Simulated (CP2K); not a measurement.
# PBE0/TZV2P-MOLOPT-PBE0-GTH (core potential) run of Si2NH6F (SMILES F[SiH2]N[SiH3])

Aim: the energy change on altering one bond length of Si2NH6F at PBE0/TZV2P-MOLOPT-PBE0-GTH (core potential), from 2 runs. 

The results are computed with CP2K 2026.2.

7 further runs of the same task are left out: 3 that didn't finish, 4 set aside as unsound or not needed.

### 1 Starting point

Si2NH6F has 10 atoms, charge 0, and is taken as a singlet. As SMILES, `F[SiH2]N[SiH3]`. Geometry: relaxed at PBE0-D4/def2-TZVP. This is one conformer, not always the lowest.

Bond lengths: F1–Si2 1.602 Å, Si2–N3 1.706 Å, N3–Si4 1.733 Å, Si2–H5 1.480 Å, Si2–H6 1.478 Å, N3–H7 1.011 Å, Si4–H8 1.487 Å, Si4–H9 1.487 Å, Si4–H10 1.483 Å. Some angles: F1–Si2–N3 112.6°, Si2–N3–Si4 128.2°, F1–Si2–H5 106.0°, F1–Si2–H6 106.5°, N3–Si2–H5 109.3°, N3–Si2–H6 108.9°, Si2–N3–H7 115.6°, Si4–N3–H7 115.9°, N3–Si4–H8 110.9°, N3–Si4–H9 112.0°.

### 2 The energy at PBE0/TZV2P-MOLOPT-PBE0-GTH (core potential)

calc.inp reads:

```
&GLOBAL
  PROJECT_NAME calc
  RUN_TYPE ENERGY
  PRINT_LEVEL MEDIUM
&END GLOBAL

&FORCE_EVAL
  METHOD QS
  &DFT
    BASIS_SET_FILE_NAME BASIS_MOLOPT_UZH
    BASIS_SET_FILE_NAME BASIS_ADMM_UZH
    POTENTIAL_FILE_NAME POTENTIAL_UZH
    CHARGE 0
    MULTIPLICITY 1
    &QS
      METHOD GPW
      EPS_DEFAULT 1.0E-10
    &END QS
    &MGRID
      CUTOFF 400
      REL_CUTOFF 50
      NGRIDS 4
    &END MGRID
    &POISSON
      PERIODIC NONE
      POISSON_SOLVER MULTIPOLE
    &END POISSON
    &SCF
      SCF_GUESS ATOMIC
      EPS_SCF 1.0E-06
      MAX_SCF 80
      ADDED_MOS 3
      &DIAGONALIZATION
        ALGORITHM STANDARD
      &END DIAGONALIZATION
      &MIXING
        METHOD DIRECT_P_MIXING
        ALPHA 0.4
      &END MIXING
    &END SCF
    &XC
      &XC_FUNCTIONAL
        &PBE
          SCALE_X 0.75
          SCALE_C 1.0
        &END PBE
      &END XC_FUNCTIONAL
      &HF
        FRACTION 0.25
        &SCREENING
          EPS_SCHWARZ 1.0E-09
          SCREEN_ON_INITIAL_P F
        &END SCREENING
        &INTERACTION_POTENTIAL
          POTENTIAL_TYPE COULOMB
        &END INTERACTION_POTENTIAL
        &MEMORY
          MAX_MEMORY 1050
        &END MEMORY
      &END HF
    &END XC
    &AUXILIARY_DENSITY_MATRIX_METHOD
      ADMM_TYPE ADMMS
      EXCH_CORRECTION_FUNC PBEX
    &END AUXILIARY_DENSITY_MATRIX_METHOD
    &PRINT
      &MOMENTS
        PERIODIC F
        REFERENCE COM
        MAX_MOMENT 1
      &END MOMENTS
      &MO ON
        ENERGIES T
        OCCUPATION_NUMBERS T
        NDIGITS 6
        &EACH
          QS_SCF 0
        &END EACH
        ADD_LAST NUMERIC
      &END MO
      &HIRSHFELD OFF
      &END HIRSHFELD
    &END PRINT
  &END DFT
  &SUBSYS
    &CELL
      ABC [angstrom] 10 11.8 10.6
      PERIODIC NONE
    &END CELL
    &COORD
      F      3.523500     7.045600     3.515850
      Si     4.710000     7.353100     4.546650
      N      5.599800     5.956500     4.956650
      Si     5.279800     4.815200     6.221250
      H      5.602200     8.318500     3.865850
      H      4.074900     7.890700     5.768450
      H      6.349300     5.715100     4.322550
      H      6.476500     4.629200     7.084150
      H      4.898700     3.481500     5.684550
      H      4.160600     5.368000     7.022850
    &END COORD
    &KIND F
      BASIS_SET ORB TZV2P-MOLOPT-PBE0-GTH-q7
      BASIS_SET AUX_FIT admm-tzp-q7
      POTENTIAL GTH-PBE0-q7
    &END KIND
    &KIND Si
      BASIS_SET ORB TZV2P-MOLOPT-PBE0-GTH-q4
      BASIS_SET AUX_FIT admm-tzp-q4
      POTENTIAL GTH-PBE0-q4
    &END KIND
    &KIND N
      BASIS_SET ORB TZV2P-MOLOPT-PBE0-GTH-q5
      BASIS_SET AUX_FIT admm-tzp-q5
      POTENTIAL GTH-PBE0-q5
    &END KIND
    &KIND H
      BASIS_SET ORB TZV2P-MOLOPT-PBE0-GTH-q1
      BASIS_SET AUX_FIT admm-tzp-q1
      POTENTIAL GTH-PBE0-q1
    &END KIND
  &END SUBSYS
&END FORCE_EVAL
```

Command:

```sh
$ OMP_NUM_THREADS=1 cp2k.psmp -i calc.inp -o calc.out
```

The program printed:

```text
CP2K| version string:                                       CP2K version 2026.2
[...]
 GLOBAL| Method name                                                        CP2K
[...]
 GLOBAL| Run type                                                         ENERGY
[...]
 DFT| Spin restricted Kohn-Sham (RKS) calculation                            RKS
 DFT| Multiplicity                                                             1
[...]
 DFT| Charge                                                                   0
[...]
 FUNCTIONAL| PBE:
 QS| Method:                                                                 GPW
[...]
 QS| Density cutoff [a.u.]:                                                200.0
[...]
 QS| Relative density cutoff [a.u.]:                                        25.0
[...]
                             - Atoms:                                         10
[...]
                             - Spherical basis functions:                    200
[...]
 Number of electrons:                                                         26
[...]
     1 P_Mix/Diag. 0.40E+00    5.4     1.36406342       -43.5476218814 -4.35E+01
[...]
    15 DIIS/Diag.  0.97E-06    3.2     0.00000023       -45.6607647894 -9.68E-12
  *** SCF run converged in    15 steps ***
[...]
  Overlap energy of the core charge distribution:               0.00000019137784
  Self energy of the core charge distribution:               -119.10482132383709
  Core Hamiltonian energy:                                     33.01450904435595
  Hartree energy:                                              52.24584958464546
  Exchange-correlation energy:                                 -9.08381181177040
  Hartree-Fock Exchange energy:                                -2.73249047419323
  Total energy:                                               -45.66076478942146
[...]
                     Mulliken Population Analysis
 #  Atom  Element  Kind  Atomic population                           Net charge
       1     F        1          7.394456                             -0.394456
       2     Si       2          3.306837                              0.693163
       3     N        3          5.477706                             -0.477706
       4     Si       2          3.566283                              0.433717
       5     H        4          1.070661                             -0.070661
       6     H        4          1.072350                             -0.072350
       7     H        4          0.896927                              0.103073
       8     H        4          1.070431                             -0.070431
       9     H        4          1.070266                             -0.070266
      10     H        4          1.074084                             -0.074084
 # Total charge                             26.000000                 -0.000000
[...]
  Dipole moment [Debye]
    X=  0.1672770E+01 Y= -0.2969981E+00 Z=  0.4129250E+00  Total=      1.7483917
 ENERGY| Total FORCE_EVAL ( QS ) energy [hartree]            -45.660764789421464
[...]
```

Run time: 55 s. Hardware: 1 thread of Arm Neoverse V1, shared host; peak memory 1.1 GiB.

### 3 The distorted shape, same level

gas.inp reads:

```
&GLOBAL
  PROJECT_NAME gas
  RUN_TYPE ENERGY
  PRINT_LEVEL MEDIUM
&END GLOBAL

&FORCE_EVAL
  METHOD Quickstep
  &DFT
    BASIS_SET_FILE_NAME BASIS_MOLOPT_UZH
    BASIS_SET_FILE_NAME BASIS_ADMM_UZH
    POTENTIAL_FILE_NAME POTENTIAL_UZH
    # Quickstep
    &QS
      METHOD GPW
      EPS_DEFAULT 1.0E-10
    &END QS
    &MGRID
      CUTOFF 400
      REL_CUTOFF 50
      NGRIDS 4
    &END MGRID
    # no periodic images
    &POISSON
      PERIODIC NONE
      POISSON_SOLVER MULTIPOLE
    &END POISSON
    # SCF settings
    &SCF
      SCF_GUESS ATOMIC
      EPS_SCF 1.0E-06
      MAX_SCF 80
      ADDED_MOS 10
      &DIAGONALIZATION
        ALGORITHM STANDARD
      &END DIAGONALIZATION
      &MIXING
        METHOD DIRECT_P_MIXING
        ALPHA 0.4
      &END MIXING
    &END SCF
    &XC
      &XC_FUNCTIONAL
        &PBE
          SCALE_X 0.75
          SCALE_C 1.0
        &END PBE
      &END XC_FUNCTIONAL
      &HF
        FRACTION 0.25
        &SCREENING
          EPS_SCHWARZ 1.0E-09
        &END SCREENING
        &MEMORY
          MAX_MEMORY 1050
        &END MEMORY
      &END HF
    &END XC
    &AUXILIARY_DENSITY_MATRIX_METHOD
      ADMM_TYPE ADMMS
      EXCH_CORRECTION_FUNC PBEX
    &END AUXILIARY_DENSITY_MATRIX_METHOD
    # extra output
    &PRINT
      &MOMENTS
        PERIODIC F
        REFERENCE COM
        MAX_MOMENT 1
      &END MOMENTS
      &MO ON
        ENERGIES T
        OCCUPATION_NUMBERS T
        NDIGITS 6
        &EACH
          QS_SCF 0
        &END EACH
        ADD_LAST NUMERIC
      &END MO
      &HIRSHFELD OFF
      &END HIRSHFELD
    &END PRINT
  &END DFT
  # atoms, cell and kinds
  &SUBSYS
    &CELL
      ABC 10.7 11.8 11.5
      PERIODIC NONE
    &END CELL
    &COORD
      UNIT bohr
      F     -0.4128163     0.6253784    -5.1752512
      Si     1.8293437     1.2064692    -3.2273215
      N      3.5108220    -1.4327223    -2.4525338
      Si     2.9061097    -3.5894667    -0.0627862
      H      3.5153574     3.0308108    -4.5138471
      H      0.6291786     2.2223860    -0.9184541
      H      4.9271717    -1.8889022    -3.6508091
      H      5.1675449    -3.9409558     1.5678585
      H      2.1859350    -6.1097945    -1.0770022
      H     -1.7468628    -1.2912499     3.2697931
    &END COORD
    &TOPOLOGY
      &CENTER_COORDINATES
      &END CENTER_COORDINATES
    &END TOPOLOGY
    &KIND F
      BASIS_SET ORB TZV2P-MOLOPT-PBE0-GTH-q7
      BASIS_SET AUX_FIT admm-tzp-q7
      POTENTIAL GTH-PBE0-q7
    &END KIND
    &KIND Si
      BASIS_SET ORB TZV2P-MOLOPT-PBE0-GTH-q4
      BASIS_SET AUX_FIT admm-tzp-q4
      POTENTIAL GTH-PBE0-q4
    &END KIND
    &KIND N
      BASIS_SET ORB TZV2P-MOLOPT-PBE0-GTH-q5
      BASIS_SET AUX_FIT admm-tzp-q5
      POTENTIAL GTH-PBE0-q5
    &END KIND
    &KIND H
      BASIS_SET ORB TZV2P-MOLOPT-PBE0-GTH-q1
      BASIS_SET AUX_FIT admm-tzp-q1
      POTENTIAL GTH-PBE0-q1
    &END KIND
  &END SUBSYS
&END FORCE_EVAL
```

Command:

```sh
$ OMP_NUM_THREADS=1 cp2k.psmp -i gas.inp -o gas.out
```

The program printed, shortened:

```text
CP2K| version string:                                       CP2K version 2026.2
[...]
 GLOBAL| Method name                                                        CP2K
[...]
 GLOBAL| Run type                                                         ENERGY
[...]
 DFT| Spin restricted Kohn-Sham (RKS) calculation                            RKS
 DFT| Multiplicity                                                             1
[...]
 DFT| Charge                                                                   0
[...]
 FUNCTIONAL| PBE:
 QS| Method:                                                                 GPW
[...]
 QS| Density cutoff [a.u.]:                                                200.0
[...]
 QS| Relative density cutoff [a.u.]:                                        25.0
[...]
                             - Atoms:                                         10
[...]
                             - Spherical basis functions:                    200
[...]
 Number of electrons:                                                         26
[...]
     1 P_Mix/Diag. 0.40E+00    6.1     1.46121328       -43.4979216058 -4.35E+01
[...]
    19 DIIS/Diag.  0.35E-06    4.4     0.00000066       -45.4887203190 -3.48E-13
  *** SCF run converged in    19 steps ***
[...]
  Overlap energy of the core charge distribution:               0.00000017730577
  Self energy of the core charge distribution:               -119.10482132383709
  Core Hamiltonian energy:                                     32.74494009917941
  Hartree energy:                                              52.50234377138808
  Exchange-correlation energy:                                 -8.95478012020121
  Hartree-Fock Exchange energy:                                -2.67640292285758
  Total energy:                                               -45.48872031902263
[...]
                     Mulliken Population Analysis
 #  Atom  Element  Kind  Atomic population                           Net charge
       1     F        1          7.391592                             -0.391592
       2     Si       2          3.329399                              0.670601
       3     N        3          5.451159                             -0.451159
[...]
  Dipole moment [Debye]
    X=  0.3398313E+01 Y= -0.9817944E+00 Z= -0.9559746E+00  Total=      3.6641966
 ENERGY| Total FORCE_EVAL ( QS ) energy [hartree]            -45.488720319022626
[...]
```

It took 88 s on 1 thread of Arm Neoverse V1, shared host; peak memory 1.3 GiB.

### 4 Results

At PBE0/TZV2P-MOLOPT-PBE0-GTH (core potential):

| quantity | value |
| --- | --- |
| first shape: total energy | -45.66076 Eh |
| first shape: dipole moment | 1.75 D |
| first shape: HOMO energy | -8.09 eV |
| first shape: LUMO energy | 0.06 eV |
| first shape: HOMO–LUMO gap | 8.15 eV |
| distorted shape: total energy | -45.48872 Eh |
| distorted shape: dipole moment | 3.66 D |
| distorted shape: HOMO energy | -6.59 eV |
| distorted shape: LUMO energy | -3.68 eV |
| distorted shape: HOMO–LUMO gap | 2.91 eV |
| energy change with the Si4–H10 bond stretched from 1.483 to 3.264 Å | 4.682 eV |

One bond (distorted shape) is far stretched, which a spin-restricted single reference describes badly; a broken-symmetry solution may lie lower. With the Si4–H10 bond stretched from 1.483 to 3.264 Å the energy rises by 4.68 eV (452 kJ/mol). A restricted reference can't describe the breaking bond well at this length.
